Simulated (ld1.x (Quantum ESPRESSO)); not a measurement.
**Samarium: generating and testing a TM potential**

Do these settings give a usable potential? It is generated, then checked for transferability, scattering, ghosts and hardness.

Method: ld1.x (Quantum ESPRESSO) 7.5, PBEsol, scalar-relativistic.

**1. The design**

Typed settings, in words:

```json
{"element": "samarium (Sm, Z = 62)", "type": "norm-conserving Troullier–Martins (Kleinman–Bylander form)", "frozen core": "[Xe]", "valence charge": "8", "reference configuration": "4f5 5d1 6s2 6p0", "partial waves": "6s (bound): rc 3.20 bohr; 6p (bound, empty): rc 3.30 bohr; 4f (bound): rc 1.30 bohr; 5d (bound): rc 2.40 bohr", "local potential": "the d channel", "core correction": "Bessel-smoothed model core, default radius (core density twice the valence density)"}
```

An earlier all-electron run gives the scale for the radii.

All-electron outer shells of the reference configuration (PBEsol, scalar-relativistic, ld1.x):

```json
{"shell": "5s", "level (eV)": "-46.74", "outermost node (bohr)": "0.68", "outermost maximum (bohr)": "1.25"}
{"shell": "5p", "level (eV)": "-26.00", "outermost node (bohr)": "0.73", "outermost maximum (bohr)": "1.42"}
{"shell": "4f", "level (eV)": "-8.00", "outermost node (bohr)": "–", "outermost maximum (bohr)": "0.61"}
{"shell": "6s", "level (eV)": "-4.02", "outermost node (bohr)": "1.67", "outermost maximum (bohr)": "3.48"}
{"shell": "5d", "level (eV)": "-2.76", "outermost node (bohr)": "0.83", "outermost maximum (bohr)": "2.01"}
{"shell": "6p", "level (eV)": "-1.32", "outermost node (bohr)": "1.99", "outermost maximum (bohr)": "4.64"}
```

**2. Generation**

Contents of Sm.in:

```
 &input
   title='Sm', zed=62., rel=1, dft='PBESOL', iswitch=3,
   config='[Xe] 4f5 5d1 6s2 6p0',
   nld=4, rlderiv=3.60, eminld=-3.0, emaxld=5.0, deld=0.02
 /
 &inputp
   pseudotype=2, tm=.true., lloc=2,
   nlcc=.true., new_core_ps=.true.,
   file_pseudopw='Sm.UPF', file_wfcaegen='ae.wfc', file_wfcncgen='nc.wfc', file_beta='beta', file_chi='chi'
 /
4
6S  1  0   2.00   0.00  3.20  3.20  0.0
6P  2  1   0.00   0.00  3.30  3.30  0.0
4F  4  3   5.00   0.00  1.30  1.30  0.0
5D  3  2   1.00   0.00  2.40  2.40  0.0
 &test
   configts(1)='4f5 5d1 6s2 6p0'
 /
```

Started as:

```sh
ld1.x < Sm.in > Sm.out
```

The output, Sm.out (without the banner and most projector matrices):

```text
     Program LD1 v.7.5
     --------------------------- All-electron run ----------------------------

     Sm
     scalar relativistic calculation

     atomic number is 62.00
     dft =PBESOL   lsd =0 sic =0 latt =0  beta=0.20 tr2=1.0E-14
     Exchange-correlation= PBESOL
                           (   1   4  10   8   0   0   0)
     mesh =1259 r(mesh) =  99.27220 a.u. xmin = -7.00 dx = 0.01250
     1 Ry =  13.60569312 eV, c = 137.03599908

     n l     nl                  e(Ry)          e(Ha)          e(eV)
     1 0     1S 1( 2.00)     -3429.9126     -1714.9563    -46666.3387
     2 0     2S 1( 2.00)      -560.9194      -280.4597     -7631.6973
     2 1     2P 1( 6.00)      -500.4552      -250.2276     -6809.0402
     3 0     3S 1( 2.00)      -123.3242       -61.6621     -1677.9112
     3 1     3P 1( 6.00)      -104.4265       -52.2132     -1420.7947
     4 0     4S 1( 2.00)       -24.8981       -12.4491      -338.7562
     4 1     4P 1( 6.00)       -18.6764        -9.3382      -254.1057
     3 2     3D 1(10.00)       -78.8306       -39.4153     -1072.5451
     5 0     5S 1( 2.00)        -3.4353        -1.7177       -46.7401
     5 1     5P 1( 6.00)        -1.9112        -0.9556       -26.0037
     4 2     4D 1(10.00)        -9.9470        -4.9735      -135.3354
     4 3     4F 1( 5.00)        -0.5878        -0.2939        -7.9979
     5 2     5D 1( 1.00)        -0.2029        -0.1015        -2.7610
     6 0     6S 1( 2.00)        -0.2954        -0.1477        -4.0185
     6 1     6P 1( 0.00)        -0.0970        -0.0485        -1.3195

     final scf error:  4.5E-15 reached in  31 iterations

     Etot =  -20846.855381 Ry,  -10423.427690 Ha, -283635.916891 eV

     Ekin =   22284.261928 Ry,   11142.130964 Ha,  303192.829260 eV
     Encl =  -50732.358812 Ry,  -25366.179406 Ha, -690248.905396 eV
     Eh   =    8063.664800 Ry,    4031.832400 Ha,  109711.748715 eV
     Exc  =    -462.423297 Ry,    -231.211648 Ha,   -6291.589471 eV

     normalization and overlap integrals

     s(1S/1S) =  1.000000  <r> =   0.0227  <r2> =    0.0007  r(max) =   0.0144
     s(2S/2S) =  1.000000  <r> =   0.0970  <r2> =    0.0111  r(max) =   0.0819
     s(2P/2P) =  1.000000  <r> =   0.0855  <r2> =    0.0089  r(max) =   0.0662
     s(3S/3S) =  1.000000  <r> =   0.2551  <r2> =    0.0743  r(max) =   0.2341
     s(3P/3P) =  1.000000  <r> =   0.2534  <r2> =    0.0744  r(max) =   0.2283
     s(4S/4S) =  1.000000  <r> =   0.5785  <r2> =    0.3776  r(max) =   0.5408
     s(4P/4P) =  1.000000  <r> =   0.6121  <r2> =    0.4260  r(max) =   0.5615
     s(3D/3D) =  1.000000  <r> =   0.2311  <r2> =    0.0628  r(max) =   0.1869
     s(5S/5S) =  1.000000  <r> =   1.3867  <r2> =    2.1625  r(max) =   1.2497
     s(5P/5P) =  1.000000  <r> =   1.6187  <r2> =    2.9765  r(max) =   1.4160
     s(4D/4D) =  1.000000  <r> =   0.6677  <r2> =    0.5171  r(max) =   0.5830
     s(4F/4F) =  1.000000  <r> =   0.9248  <r2> =    1.1278  r(max) =   0.6052
     s(5D/5D) =  1.000000  <r> =   2.8534  <r2> =    9.9998  r(max) =   2.0095
     s(6S/6S) =  1.000000  <r> =   4.0788  <r2> =   18.8720  r(max) =   3.4829
     s(6P/6P) =  1.000000  <r> =   5.6568  <r2> =   36.8990  r(max) =   4.6430

     ------------------------ End of All-electron run ------------------------

     --------------------- Generating NC pseudopotential ---------------------

      Generating local pot.: lloc=2, matching radius rcloc =   2.4000

      Computing core charge for nlcc:

       r > 2.33 : true rho core
      Core charge pseudized with two Bessel functions
      Integrated core pseudo-charge :  10.17

      Wfc   6S  rcut= 3.231  Using Troullier-Martins method

      Wfc   6P  rcut= 3.313  Using Troullier-Martins method

      Wfc   4F  rcut= 1.314  Using Troullier-Martins method

     ------------------- End of pseudopotential generation -------------------

     [... the all-electron block is printed once more ...]


     Computing logarithmic derivative in   3.59353
     Computing logarithmic derivative in   3.59353
     Computing the partial wave expansion
     R is outside the sphere for l=    0 j= 0.00
     R is outside the sphere for l=    1 j= 0.00
       no projector for channel:   2
     R is outside the sphere for l=    3 j= 0.00

     ---------------------- Testing the pseudopotential ----------------------

     Sm
     scalar relativistic calculation

     atomic number is 62.00   valence charge is  8.00
     dft =PBESOL   lsd =0 sic =0 latt =0  beta=0.20 tr2=1.0E-14
     mesh =1259 r(mesh) =  99.27220 xmin = -7.00 dx = 0.01250

     n l     nl             e AE (Ry)        e PS (Ry)    De AE-PS (Ry)
     4 3     4F   1( 5.00)       -0.58784       -0.58783       -0.00001
     3 2     5D   1( 1.00)       -0.20293       -0.20293       -0.00000
     1 0     6S   1( 2.00)       -0.29536       -0.29536        0.00000
     2 1     6P   1( 0.00)       -0.09698       -0.09698       -0.00000

     eps = 6.8E-15  iter =  7

     Etot =  -20846.855381 Ry,  -10423.427690 Ha, -283635.916891 eV
     Etotps =   -49.563600 Ry,     -24.781800 Ha,    -674.347134 eV

     Ekin =     134.779942 Ry,      67.389971 Ha,    1833.774528 eV
     Encl =     -92.354819 Ry,     -46.177410 Ha,   -1256.551328 eV
     Ehrt =      36.126659 Ry,      18.063330 Ha,     491.528237 eV
     Ecxc =     -22.153334 Ry,     -11.076667 Ha,    -301.411460 eV
     (Ecc =     -10.931779 Ry,      -5.465890 Ha,    -148.734435 eV)
     Epseu=    -105.962048 Ry,     -52.981024 Ha,   -1441.687112 eV

     ---------------------- End of pseudopotential test ----------------------
```

Run time: 2.2 s. Hardware: 1 thread of Neoverse-V1, shared host. (Generation and the later configuration tests together.)

All-electron and pseudo partial waves u(r) = r·R(r), from the program's wave files:

```
r (bohr)    6s AE   6s PS    5d AE   5d PS
   0.165  -0.1017  0.0096   0.1669  0.0021
   0.330   0.0697  0.0198  -0.1159  0.0161
   0.495   0.1543  0.0309  -0.2677  0.0510
   0.660   0.0072  0.0438  -0.1844  0.1103
   0.825  -0.1597  0.0589  -0.0041  0.1912
   0.990  -0.2502  0.0771   0.1820  0.2854
   1.155  -0.2575  0.0990   0.3380  0.3815
   1.320  -0.2038  0.1254   0.4552  0.4682
   1.485  -0.1147  0.1569   0.5362  0.5375
   1.650  -0.0103  0.1937   0.5869  0.5857
   1.815   0.0956  0.2358   0.6141  0.6132
   1.980   0.1946  0.2822   0.6236  0.6234
   2.145   0.2822  0.3313   0.6206  0.6206
   2.310   0.3567  0.3807   0.6088  0.6088
   2.475   0.4180  0.4277   0.5913  0.5913
   2.640   0.4666  0.4697   0.5701  0.5701
   2.805   0.5038  0.5044   0.5468  0.5468
   2.970   0.5309  0.5309   0.5224  0.5224
   3.135   0.5491  0.5491   0.4977  0.4977
   3.300   0.5595  0.5595   0.4729  0.4729
   3.465   0.5633  0.5633   0.4485  0.4485
   3.630   0.5615  0.5615   0.4245  0.4245
   3.795   0.5548  0.5548   0.4011  0.4011
   3.960   0.5443  0.5443   0.3784  0.3784
   4.125   0.5305  0.5305   0.3564  0.3564
   4.290   0.5141  0.5141   0.3353  0.3353
```

[end of part 1 of 2]
